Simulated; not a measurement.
# Ba3AlTe2: one candidate of a structure search

The task: take a trial cell of Ba3AlTe2 to zero force and stress.

Computed with an electronic-structure code (DFT PBE, scalar-relativistic, plane waves, PAW, unless a step's input says otherwise).

**1. The starting structure**

Symmetry: P-3m1, No. 164, trigonal system. The conventional cell has a = 7.132 Å, b = 7.132 Å, c = 8.734 Å, α = 90.00°, β = 90.00°, γ = 120.00°. Ba (site symmetry -3m) has 6 Te at 4.37 Å and 2 Al at 4.37 Å in its first shell of neighbours. Around Ba (site symmetry 3m) lie 5 Te at 4.37 Å and 3 Al at 4.37 Å. Al (site symmetry -3m) has 8 Ba at 4.37 Å in its first shell of neighbours. Around Te (site symmetry 3m) lie 8 Ba at 4.37 Å.

Coordinates:

```cif
data_structure
_symmetry_space_group_name_H-M 'P 1'
_symmetry_Int_Tables_number 1
_cell_length_a 7.1315
_cell_length_b 7.1315
_cell_length_c 8.7343
_cell_angle_alpha 90.000
_cell_angle_beta 90.000
_cell_angle_gamma 120.000
_cell_volume 384.70
loop_
_atom_site_label
_atom_site_type_symbol
_atom_site_fract_x
_atom_site_fract_y
_atom_site_fract_z
_atom_site_occupancy
Ba1 Ba 0.00000 0.00000 0.00000 1
Ba2 Ba 0.66667 0.33333 0.33333 1
Ba3 Ba 0.33333 0.66667 0.66667 1
Al1 Al 0.00000 0.00000 0.50000 1
Te1 Te 0.66667 0.33333 0.83333 1
Te2 Te 0.33333 0.66667 0.16667 1
```

Recipe of the guess: ordered mixture on the anion sites of caesium chloride (P-3m1, No. 164). The dimensions are guesses.

**2. The guess as it stands, on a coarse mesh**

Input file input.yaml:

```yaml
crystal:
  lattice:
    - [7.13150186, 0.0, 0.0]
    - [-3.56575093, 6.17606178, 0.0]
    - [0.0, 0.0, 8.73427033]
  atoms:
    - { symbol: Ba, position: [0.0, 0.0, 0.0] }
    - { symbol: Ba, position: [0.66666667, 0.33333333, 0.33333333] }
    - { symbol: Ba, position: [0.33333333, 0.66666667, 0.66666667] }
    - { symbol: Al, position: [0.0, 0.0, 0.5] }
    - { symbol: Te, position: [0.66666667, 0.33333333, 0.83333333] }
    - { symbol: Te, position: [0.33333333, 0.66666667, 0.16666667] }
basis:
  ecutwfc: 420
kpoints:
  mp_grid: { grid: [3, 3, 2] }
hamiltonian:
  xc: pbe
scf:
  occupations: { method: gaussian, width: 0.1 }
  lower_state_search: "off"
output:
  forces: true
  stress: true
  eigenvalues: true
```

On the command line:

```console
$ dft run input.yaml --threads 1 --pin off --max-ram 2560MiB --backend cpu --events-out ev --progress --plain --runs-dir out
```

Output (excerpt; [...] marks lines left out):

```text
Warning: RAYON_NUM_THREADS=1 ignored (pool sized by the plan → 1); use --threads N
[...]
Pseudopotentials: kind: paw
Pseudopotential: Ba, paw, valence charge 10, recommended cutoff 420 eV (normal), Ba.paw
Pseudopotential: Al, paw, valence charge 3, recommended cutoff 420 eV (normal), Al.paw
Pseudopotential: Te, paw, valence charge 16, recommended cutoff 420 eV (normal), Te.paw
Functional definition: PBE
[...]
Crystal: 6 atoms, lattice volume = 384.697 Å³
Basis set: ecut = 420 eV, 7487 PW (Γ), exchange–correlation on 96×96×120 points (8 copies of the dense FFT grid, shifted against one another)
Bands: 39, of which v1, the nominal top of the filled ones, is band 33 counted from 1 (32 counted from 0)
Symmetry: 12 space group operations
Space group: P-3m1 (ITA 164), of the structure as read, at distance tolerance 7.3e-5 Å
k-points: 6 of 18
[...]
SCF iter   1: F=—  HF=-32347.867424 eV  |F-HF|=—  |Δ(HF+E_count)|=         —  Δρ=1.68e-3  dr2=2.89e-2  ethr=1.77e-3  ⟨swp⟩=16.8  Hψ=1356  notcnv=0
[...]
SCF iter   8: F=-32347.869301 eV  HF=-32347.869301 eV  |F-HF|=1.31e-8  |Δ(HF+E_count)|=   1.83e-7  Δρ=2.07e-6  dr2=5.46e-8  ethr=1.54e-10  ⟨swp⟩=14.8  Hψ=1309  notcnv=0
[...]
SCF converged after 8 iterations
Free energy (F): -32347.869301 eV
[...]
E sigma→0 (E₀):  -32347.832496 eV
Entropy (-TS):   -0.073612 eV (-12.269 meV/atom)
Fermi energy:    3.879276 eV
[...]
--- Forces (eV/Å), atoms counted from 1 ---
  atom   1  Ba    -0.00000000    -0.00000000     0.00000000
  atom   2  Ba    -0.00000000    -0.00000000    -0.09993036
  atom   3  Ba     0.00000000     0.00000000     0.09993036
  atom   4  Al     0.00000000     0.00000000     0.00000000
  atom   5  Te    -0.00000000    -0.00000000    -0.14395157
  atom   6  Te     0.00000000     0.00000000     0.14395157
[...]
--- Stress (GPa, compression-positive) ---
       -4.518506       0.000000      -0.000000
        0.000000      -4.518506       0.000000
       -0.000000       0.000000      -4.999891
  P = ⅓ Tr σ = -4.6790 GPa (-46.790 kbar)
--- Band table (eV; the first three rows and the last of 6) ---
[...]
```

Run time: 7.5 s. Hardware: 1 thread of Arm Neoverse V2, shared host; peak memory 0.53 GiB.

Read-out: pressure -4.7 GPa, largest force 0.14 eV/Å, gap on this mesh none (metal). A cheap, loose relaxation comes first.

**3. Coarse relaxation**

Edit input.yaml of step 2 so:

```diff
@@ -25 +25,6 @@
   eigenvalues: true
+relax:
+  adjacent_minimum: "off"
+  f_tol: 0.04
+  max_steps: 70
+  cell: { stress_tol: 0.4 }
```

On the command line:

```console
$ dft run input.yaml --threads 1 --pin off --max-ram 2560MiB --backend cpu --events-out ev --progress --plain --runs-dir out
```

Output:

```text
Warning: RAYON_NUM_THREADS=1 ignored (pool sized by the plan → 1); use --threads N
Engine: dft, aarch64-unknown-linux-gnu
[... 5 set-up lines as earlier in the session ...]
  parameter kappa = 0.804
  parameter beta = 0.06672455060314922
  exchange = pbe_x(kappa = kappa, mu = beta*pi^2/3)
  correlation = pbe_c(beta = beta)
Crystal: 6 atoms, lattice volume = 384.697 Å³
Basis set: ecut = 420 eV, 7487 PW (Γ), exchange–correlation on 96×96×120 points (8 copies of the dense FFT grid, shifted against one another)
Bands: 39, of which v1, the nominal top of the filled ones, is band 33 counted from 1 (32 counted from 0)
[... 2 set-up lines as earlier in the session ...]
k-points: 6 of 18
Non-local potential: Ba, projectors of the file, l = 0: 3, l = 1: 2, l = 2: 2, l = 3: 2
Non-local potential: Al, projectors of the file, l = 0: 2, l = 1: 2, l = 2: 1
Non-local potential: Te, projectors of the file, l = 0: 2, l = 1: 2, l = 2: 2, l = 3: 2
PAW form: soft (Blöchl's): semilocal exchange-correlation on the pseudo side does not see the compensation charge
PAW one-centre angular grid: Ba, 194 points (default); XC on 64 Gauss nodes
PAW one-centre angular grid: Al, 110 points (default); XC on 64 Gauss nodes
PAW one-centre angular grid: Te, 590 points (default); XC on 64 Gauss nodes
Initial density: superposition of atomic densities (neutral atoms: chi_scale 0, normalization atom), corrected by the library's trained network
Initial wavefunctions: pseudopotential atomic-orbital guess
Functional: x = pbe(κ = 0.804, μ = 0.2195149727645171), c = pbe(β = 0.06672455060314922)
SCF iter   1: F=—  HF=-32347.867424 eV  |F-HF|=—  |Δ(HF+E_count)|=         —  Δρ=1.68e-3  dr2=2.89e-2  ethr=1.77e-3  ⟨swp⟩=16.8  Hψ=1356  notcnv=0
preconditioner: auto → Kerker (q_TF=auto, 2.029 Å⁻¹)  [metal: Δε(μ)=0.077 eV  Ē_g=2.768 eV  σ=0.100 eV  W_gap=0.39  n_scr=52 (ndim 8)  ℏωp=7.8 eV  f_vac=0.000  D(μ)=14.22/eV (n_scr^D=108)]
SCF iter   2: F=—  HF=-32347.868744 eV  |F-HF|=—  |Δ(HF+E_count)|=   1.32e-3  Δρ=1.03e-3  dr2=1.21e-2  ethr=4.44e-5  ⟨swp⟩=2.7  Hψ=468  notcnv=0  defer=1
SCF iter   3: F=—  HF=-32347.869423 eV  |F-HF|=—  |Δ(HF+E_count)|=   6.79e-4  Δρ=3.46e-4  dr2=1.93e-3  ethr=1.86e-5  ⟨swp⟩=2.0  Hψ=284  notcnv=0  defer=1
SCF iter   4: F=—  HF=-32347.869239 eV  |F-HF|=—  |Δ(HF+E_count)|=   1.83e-4  Δρ=1.26e-4  dr2=1.66e-4  ethr=2.97e-6  ⟨swp⟩=3.0  Hψ=477  notcnv=0  defer=1
SCF iter   5: F=—  HF=-32347.869268 eV  |F-HF|=—  |Δ(HF+E_count)|=   2.87e-5  Δρ=3.98e-5  dr2=2.28e-5  ethr=2.55e-7  ⟨swp⟩=2.0  Hψ=284  notcnv=0  defer=1
SCF iter   6: F=—  HF=-32347.869301 eV  |F-HF|=—  |Δ(HF+E_count)|=   3.28e-5  Δρ=1.95e-5  dr2=2.39e-6  ethr=3.51e-8  ⟨swp⟩=2.0  Hψ=416  notcnv=0  defer=1
SCF iter   7: F=—  HF=-32347.869301 eV  |F-HF|=—  |Δ(HF+E_count)|=   2.70e-7  Δρ=7.41e-6  dr2=3.88e-7  ethr=3.67e-9  ⟨swp⟩=2.0  Hψ=429  notcnv=0  defer=1
SCF iter   8: F=-32347.869301 eV  HF=-32347.869301 eV  |F-HF|=1.31e-8  |Δ(HF+E_count)|=   1.82e-7  Δρ=2.07e-6  dr2=5.45e-8  ethr=1.54e-10  ⟨swp⟩=14.8  Hψ=1307  notcnv=0
SCF 1 converged in 8 iterations: F = -32347.869301 eV  dr2 = 5.45e-8
relax step   1: F+E_penalty+E_count = -32347.86930143 eV  Δ(F+E_penalty+E_count) = +0.000e0 eV  max|allowed force component| = 1.440e-1 eV/Å  Δτ_max = 0.0000 Å  P = -4.679 GPa  Ω = 384.697 Å³  (8 SCF iters, dr2 threshold 1.00e-7 eV, accepted)
Crystal: 6 atoms, lattice volume = 335.697 Å³
Basis set: ecut = 420 eV, 6543 PW (Γ), exchange–correlation on 96×96×120 points (8 copies of the dense FFT grid, shifted against one another)
Initial density: handed on by an earlier stage of this run
Initial wavefunctions: those handed on with the density
iter 1 solved again at ethr=8.08e-4 eV; its pass at ethr=3.10e-3 eV (dr2=5.25e-1 eV) is discarded
SCF iter   1: F=—  HF=-32349.446171 eV  |F-HF|=—  |Δ(HF+E_count)|=         —  Δρ=5.87e-3  dr2=5.26e-1  ethr=8.08e-4  ⟨swp⟩=1.3  Hψ=1526  notcnv=0
preconditioner: auto → Kerker (q_TF=auto, 2.075 Å⁻¹)  [metal: Δε(μ)=0.039 eV  Ē_g=2.843 eV  σ=0.100 eV  W_gap=0.21  n_scr=52 (ndim 8)  ℏωp=8.4 eV  f_vac=0.000  D(μ)=12.53/eV (n_scr^D=96)]
SCF iter   2: F=—  HF=-32349.354451 eV  |F-HF|=—  |Δ(HF+E_count)|=   9.17e-2  Δρ=2.67e-3  dr2=1.18e-1  ethr=8.08e-4  ⟨swp⟩=2.0  Hψ=265  notcnv=0
SCF iter   3: F=—  HF=-32349.331045 eV  |F-HF|=—  |Δ(HF+E_count)|=   2.34e-2  Δρ=8.56e-4  dr2=7.86e-3  ethr=1.82e-4  ⟨swp⟩=2.3  Hψ=314  notcnv=0
SCF iter   4: F=—  HF=-32349.330934 eV  |F-HF|=—  |Δ(HF+E_count)|=   1.11e-4  Δρ=3.60e-4  dr2=1.36e-3  ethr=1.21e-5  ⟨swp⟩=2.7  Hψ=392  notcnv=0  defer=1
SCF iter   5: F=—  HF=-32349.330962 eV  |F-HF|=—  |Δ(HF+E_count)|=   2.79e-5  Δρ=8.77e-5  dr2=1.13e-4  ethr=2.10e-6  ⟨swp⟩=2.8  Hψ=428  notcnv=0  defer=1
SCF iter   6: F=—  HF=-32349.331032 eV  |F-HF|=—  |Δ(HF+E_count)|=   7.04e-5  Δρ=3.09e-5  dr2=1.36e-5  ethr=1.73e-7  ⟨swp⟩=2.2  Hψ=323  notcnv=0  defer=1
SCF iter   7: F=—  HF=-32349.331033 eV  |F-HF|=—  |Δ(HF+E_count)|=   2.75e-7  Δρ=1.64e-5  dr2=1.52e-6  ethr=2.10e-8  ⟨swp⟩=2.3  Hψ=411  notcnv=0  defer=1
SCF iter   8: F=-32349.331033 eV  HF=-32349.331033 eV  |F-HF|=6.12e-8  |Δ(HF+E_count)|=   2.81e-8  Δρ=6.22e-6  dr2=2.12e-7  ethr=9.23e-10  ⟨swp⟩=14.2  Hψ=1425  notcnv=0
SCF 2 converged in 8 iterations: F = -32349.331033 eV  dr2 = 2.12e-7
relax step   2: F+E_penalty+E_count = -32349.33103268 eV  Δ(F+E_penalty+E_count) = -1.462e0 eV  max|allowed force component| = 1.553e-1 eV/Å  Δτ_max = 0.0403 Å  P = -4.649 GPa  Ω = 335.697 Å³  energy of the carried Pulay correction = +1.978e-3 eV  (8 SCF iters, dr2 threshold 6.00e-7 eV, accepted)
Crystal: 6 atoms, lattice volume = 291.915 Å³
Basis set: ecut = 420 eV, 5655 PW (Γ), exchange–correlation on 96×96×120 points (8 copies of the dense FFT grid, shifted against one another)
iter 1 solved again at ethr=6.75e-4 eV; its pass at ethr=3.10e-3 eV (dr2=4.39e-1 eV) is discarded
SCF iter   1: F=—  HF=-32350.673279 eV  |F-HF|=—  |Δ(HF+E_count)|=         —  Δρ=5.96e-3  dr2=4.40e-1  ethr=6.75e-4  ⟨swp⟩=1.0  Hψ=1492  notcnv=0
preconditioner: auto → Kerker (q_TF=auto, 2.124 Å⁻¹)  [metal: Δε(μ)=0.095 eV  Ē_g=3.178 eV  σ=0.100 eV  W_gap=0.45  n_scr=52 (ndim 8)  ℏωp=9.0 eV  f_vac=0.000  D(μ)=9.82/eV (n_scr^D=72)]
SCF iter   2: F=—  HF=-32350.593035 eV  |F-HF|=—  |Δ(HF+E_count)|=   8.02e-2  Δρ=2.95e-3  dr2=1.18e-1  ethr=6.75e-4  ⟨swp⟩=2.2  Hψ=285  notcnv=0
SCF iter   3: F=—  HF=-32350.566581 eV  |F-HF|=—  |Δ(HF+E_count)|=   2.65e-2  Δρ=8.52e-4  dr2=7.12e-3  ethr=1.82e-4  ⟨swp⟩=2.7  Hψ=322  notcnv=0
SCF iter   4: F=—  HF=-32350.566219 eV  |F-HF|=—  |Δ(HF+E_count)|=   3.62e-4  Δρ=3.64e-4  dr2=1.17e-3  ethr=1.09e-5  ⟨swp⟩=2.2  Hψ=338  notcnv=0  defer=1
SCF iter   5: F=—  HF=-32350.566203 eV  |F-HF|=—  |Δ(HF+E_count)|=   1.62e-5  Δρ=8.08e-5  dr2=6.93e-5  ethr=1.80e-6  ⟨swp⟩=2.2  Hψ=358  notcnv=0  defer=1
SCF iter   6: F=—  HF=-32350.566253 eV  |F-HF|=—  |Δ(HF+E_count)|=   4.99e-5  Δρ=2.59e-5  dr2=7.81e-6  ethr=1.07e-7  ⟨swp⟩=2.2  Hψ=307  notcnv=0  defer=1
SCF iter   7: F=—  HF=-32350.566253 eV  |F-HF|=—  |Δ(HF+E_count)|=   6.00e-8  Δρ=1.29e-5  dr2=8.17e-7  ethr=1.20e-8  ⟨swp⟩=2.2  Hψ=434  notcnv=0  defer=1
SCF iter   8: F=-32350.566253 eV  HF=-32350.566253 eV  |F-HF|=3.00e-8  |Δ(HF+E_count)|=   1.47e-8  Δρ=5.05e-6  dr2=8.40e-8  ethr=9.23e-10  ⟨swp⟩=11.8  Hψ=1176  notcnv=0
SCF 3 converged in 8 iterations: F = -32350.566253 eV  dr2 = 8.40e-8
relax step   3: F+E_penalty+E_count = -32350.56625313 eV  Δ(F+E_penalty+E_count) = -1.235e0 eV  max|allowed force component| = 1.647e-1 eV/Å  Δτ_max = 0.0386 Å  P = -4.053 GPa  Ω = 291.915 Å³  energy of the carried Pulay correction = +3.990e-3 eV  (8 SCF iters, dr2 threshold 6.00e-7 eV, accepted)
[... 12 lines left out ...]
relax step   4: F+E_penalty+E_count = -32351.37197922 eV  Δ(F+E_penalty+E_count) = -8.057e-1 eV  max|allowed force component| = 1.109e-1 eV/Å  Δτ_max = 0.0458 Å  P = -2.573 GPa  Ω = 255.642 Å³  energy of the carried Pulay correction = +5.865e-3 eV  (7 SCF iters, dr2 threshold 6.00e-7 eV, accepted)
[... 12 lines left out ...]
relax step   5: F+E_penalty+E_count = -32351.65812046 eV  Δ(F+E_penalty+E_count) = -2.861e-1 eV  max|allowed force component| = 9.354e-2 eV/Å  Δτ_max = 0.0619 Å  P = +0.200 GPa  Ω = 224.655 Å³  energy of the carried Pulay correction = +7.641e-3 eV  (7 SCF iters, dr2 threshold 6.00e-7 eV, accepted)
[... 11 lines left out ...]
relax step   6: F+E_penalty+E_count = -32351.66112017 eV  Δ(F+E_penalty+E_count) = -3.000e-3 eV  max|allowed force component| = 9.967e-2 eV/Å  Δτ_max = 0.0938 Å  P = -0.079 GPa  Ω = 226.144 Å³  energy of the carried Pulay correction = +7.552e-3 eV  (7 SCF iters, dr2 threshold 5.47e-7 eV, accepted)
[... 10 lines left out ...]
relax step   7: F+E_penalty+E_count = -32351.66410708 eV  Δ(F+E_penalty+E_count) = -2.987e-3 eV  max|allowed force component| = 3.911e-2 eV/Å  Δτ_max = 0.0441 Å  P = -0.038 GPa  Ω = 226.097 Å³  energy of the carried Pulay correction = +7.555e-3 eV  (6 SCF iters, dr2 threshold 6.00e-7 eV, accepted)
Basis set: ecut = 420 eV, 4457 PW (Γ), exchange–correlation on 90×90×96 points (8 copies of the dense FFT grid, shifted against one another)
Initial wavefunctions: pseudopotential atomic-orbital guess (no wavefunctions were taken with the density)
iter 1 solved again at ethr=4.05e-7 eV; its pass at ethr=3.10e-3 eV (dr2=2.63e-4 eV) is discarded
SCF iter   1: F=—  HF=-32351.661561 eV  |F-HF|=—  |Δ(HF+E_count)|=         —  Δρ=1.05e-4  dr2=2.90e-6  ethr=4.05e-7  ⟨swp⟩=3.8  Hψ=1980  notcnv=0
preconditioner: auto → Kerker (q_TF=auto, 2.216 Å⁻¹)  [metal: Δε(μ)=0.011 eV  Ē_g=9.916 eV  σ=0.100 eV  W_gap=0.06  n_scr=40 (ndim 8)  ℏωp=15.4 eV  f_vac=0.000  D(μ)=11.45/eV (n_scr^D=108)]
SCF iter   2: F=—  HF=-32351.661638 eV  |F-HF|=—  |Δ(HF+E_count)|=   7.68e-5  Δρ=5.40e-5  dr2=8.28e-7  ethr=4.46e-9  ⟨swp⟩=2.0  Hψ=428  notcnv=0
SCF iter   3: F=—  HF=-32351.661642 eV  |F-HF|=—  |Δ(HF+E_count)|=   4.25e-6  Δρ=1.03e-5  dr2=5.96e-8  ethr=1.27e-9  ⟨swp⟩=2.0  Hψ=429  notcnv=0
SCF iter   4: F=—  HF=-32351.661643 eV  |F-HF|=—  |Δ(HF+E_count)|=   1.49e-7  Δρ=1.15e-6  dr2=4.74e-9  ethr=9.17e-11  ⟨swp⟩=2.0  Hψ=353  notcnv=0
SCF iter   5: F=-32351.661643 eV  HF=-32351.661643 eV  |F-HF|=2.07e-10  |Δ(HF+E_count)|=   1.30e-9  Δρ=2.77e-7  dr2=5.34e-10  ethr=5.91e-12  ⟨swp⟩=7.3  Hψ=1005  notcnv=0
SCF 8 converged in 5 iterations: F = -32351.661643 eV  dr2 = 5.34e-10
relax step   8: F+E_penalty+E_count = -32351.66164260 eV  Δ(F+E_penalty+E_count) = +2.464e-3 eV  max|allowed force component| = 3.925e-2 eV/Å  Δτ_max = 0.0000 Å  P = -0.047 GPa  Ω = 226.097 Å³  stress off target by 8.34e-2 GPa  SCF on the basis re-selected at this cell (its energy is not comparable with the rows above)  (5 SCF iters)
basis re-selected at this cell: Δ(F+E_penalty+E_count) = +2.464e-3 eV, ΔP = -0.009 GPa vs the last step (what re-selecting the basis moved, of the pressure what is left beyond the Pulay correction that the steps carried, after the strain that the cell walked since its last selection, with what the two solves' SCF thresholds leave and, on support functions, any second-order correction that the steps lacked; it is no measure of the basis error at this ecutwfc). The dense FFT grid was sized anew with the basis: this SCF ran on 45×45×48 points, the steps before it on 48×48×60, so part of this shift can come from that change (see relax.cell in the input reference). This SCF's stress stands 8.34e-2 GPa from its target on what of the cell is left free (relax.cell.stress_tol is 4.00e-1 GPa) and its largest allowed force component is 3.92e-2 eV/Å (relax.f_tol is 4.00e-2 eV/Å): within both
SCF converged after 5 iterations
Free energy (F): -32351.661643 eV
Harris-Foulkes:  -32351.661643 eV  (|F-HF|=2.07e-10)
Internal energy: -32351.604420 eV  (E = F + TS)
E sigma→0 (E₀):  -32351.633031 eV
Entropy (-TS):   -0.057222 eV (-9.537 meV/atom)
Fermi energy:    8.514572 eV
--- Per-component energies (eV) ---
  E_band       = -684.402911
  E_kinetic    = 886.468324
  E_local      = -4085.311865  (includes V_loc(G=0)·N_el)
  E_nonlocal   = -437.686541
  E_hartree    = 2234.049038
  E_xc         = -791.707592
  E_vxc        = -643.181060  (∫ρ·V_xc dr)
  E_paw        = -25470.486409  (= ΣΔE_a)
  E_vpaw       = -872.789311  (= ΣTr[D̂ρ^β])
  E_aug_tail   = -0.000375  (compensation charges beyond the density's cutoff)
  E_ewald      = -4686.929000
  E_smearing   = -0.057222  (= −TS)
  E_closure    = 0.000000  (closes the sum)
  Σ components = -32351.661643   (vs F -32351.661643, Δ=0.00e0)
--- Forces (eV/Å), atoms counted from 1 ---
  atom   1  Ba    -0.00000000    -0.00000000     0.00000000
  atom   2  Ba    -0.00000000    -0.00000000    -0.02297995
  atom   3  Ba     0.00000000     0.00000000     0.02297995
  atom   4  Al     0.00000000    -0.00000000     0.00000000
  atom   5  Te    -0.00000000    -0.00000000     0.03924819
  atom   6  Te     0.00000000     0.00000000    -0.03924819
  max |Σ_I F_I| component: 6.94e-18 eV/Å
--- Stress (GPa, compression-positive) ---
       -0.029140      -0.000000       0.000000
       -0.000000      -0.029140      -0.000000
        0.000000      -0.000000      -0.083426
  P = ⅓ Tr σ = -0.0472 GPa (-0.472 kbar)
--- Band table (eV; the first three rows and the last of 6) ---
  k-point 0: bands = ["-28.1503", "-28.1503", "-28.1503", "-28.1503", "-28.1268", "-28.1264", "-28.1256", "-28.1256", "-28.1250", "-28.1250", "-20.1068", "-19.9399", "-19.9189", "-5.4299", "-5.4299", "-5.3831", "-5.3128", "-5.2516", "-5.2516", "-5.0858", "-5.0633", "-5.0633", "-2.6301", "-2.2357", "3.7783", "5.3124", "5.3124", "5.8678", "5.8678", "6.0812", "6.5828", "8.5991", "8.5991", "9.0236", "9.0236", "9.1171", "10.5044", "10.9005", "10.9005"]
  k-point 1: bands = ["-28.1503", "-28.1503", "-28.1503", "-28.1503", "-28.1267", "-28.1265", "-28.1255", "-28.1255", "-28.1250", "-28.1250", "-20.1053", "-19.9473", "-19.9133", "-5.4469", "-5.4469", "-5.3628", "-5.3106", "-5.2614", "-5.1592", "-5.1592", "-5.1385", "-5.1385", "-2.2905", "-2.1677", "3.9577", "4.9560", "5.0356", "5.0356", "6.1376", "6.1376", "6.3625", "7.6447", "8.2632", "8.2632", "10.2576", "10.2576", "10.4360", "10.4360", "11.4682"]
  k-point 2: bands = ["-28.1504", "-28.1504", "-28.1502", "-28.1502", "-28.1267", "-28.1265", "-28.1256", "-28.1255", "-28.1251", "-28.1250", "-20.1007", "-19.9392", "-19.9244", "-5.5631", "-5.5059", "-5.4560", "-5.2891", "-5.2031", "-5.1656", "-5.1233", "-5.0880", "-5.0340", "-2.3728", "-2.2565", "3.7187", "5.3646", "5.6320", "5.7209", "6.0414", "6.3100", "6.7387", "8.2895", "8.4796", "9.0215", "9.2928", "9.5576", "10.2110", "10.2699", "10.6557"]
  k-point 5: bands = ["-28.1504", "-28.1503", "-28.1503", "-28.1502", "-28.1266", "-28.1266", "-28.1256", "-28.1253", "-28.1253", "-28.1250", "-20.0976", "-19.9331", "-19.9331", "-5.6681", "-5.6681", "-5.4991", "-5.1652", "-5.1652", "-5.1267", "-5.1003", "-5.1003", "-5.0901", "-2.0946", "-2.0946", "4.1682", "4.9783", "4.9783", "5.1279", "5.9900", "5.9900", "6.8808", "7.8340", "8.9599", "8.9599", "10.0120", "10.0120", "10.0610", "10.5505", "10.9102"]
--- Relaxed structure (7 steps of the walk, 7 accepted, 1 SCFs on fresh bases) ---
  F+E_penalty+E_count = -32351.66164260 eV   max|allowed force component| = 3.925e-2 eV/Å   (the final SCF, on the basis selected at the relaxed cell)
  cell:  # Å, volume = 226.0969 Å³
    - [6.078738989679703, 3.5251843832736475e-33, -3.0964650114882376e-16]
    - [-3.0393694948398515, 5.264342388037576, 1.5482325057441188e-16]
    - [-3.792379642332167e-16, 1.2027186305277141e-32, 7.065404408623416]
  atoms:
    - { symbol: Ba, position: [1.0768699309483482e-34, -6.959506609175905e-35, -1.1869459682199748e-66] }
    - { symbol: Ba, position: [0.6666666666666666, 0.3333333333333333, 0.31469053637513905] }
    - { symbol: Ba, position: [0.3333333333333333, 0.6666666666666666, 0.6853094636248611] }
    - { symbol: Al, position: [0.0, -7.105680610302121e-35, 0.5000000000000001] }
    - { symbol: Te, position: [0.6666666666666666, 0.3333333333333333, 0.8079915274868469] }
    - { symbol: Te, position: [0.3333333333333333, 0.6666666666666666, 0.192008472513153] }
```

Run time: 56 s. Hardware: 1 thread of Arm Neoverse V2, shared host; peak memory 0.55 GiB.

Step by step:

```
step  E - E(step 1) (eV/cell)  largest force component (eV/Å)  pressure (GPa)  volume (Å³)
   1                   0.0000                          0.1440           -4.68       384.70
   2                  -1.4617                          0.1553           -4.65       335.70
   3                  -2.6970                          0.1647           -4.05       291.92
   4                  -3.5027                          0.1109           -2.57       255.64
   5                  -3.7888                          0.0935            0.20       224.65
   6                  -3.7918                          0.0997           -0.08       226.14
   7                  -3.7948                          0.0391           -0.04       226.10
   8                  -3.7923                          0.0392           -0.05       226.10
```

Step 1 is the start. Step 8 repeats the geometry before it on a plane-wave basis chosen anew for that cell, so its energy need not be comparable with the rows above.

|  | before | after | change |
| --- | --- | --- | --- |
| a (Å) | 7.132 | 6.079 | -14.8 % |
| b (Å) | 7.132 | 6.079 | -14.8 % |
| c (Å) | 8.734 | 7.065 | -19.1 % |
| volume (Å³/atom) | 64.12 | 37.68 | -41.2 % |
| shortest distance (Å) | 4.367 | 3.485 | -20.2 % |
| space group (0.01 Å) | P-3m1 | P-3m1 | same |

The run keeps the 12 symmetry operations of the start, so it could not have lowered the symmetry.

(Continued in part 2 of 2.)
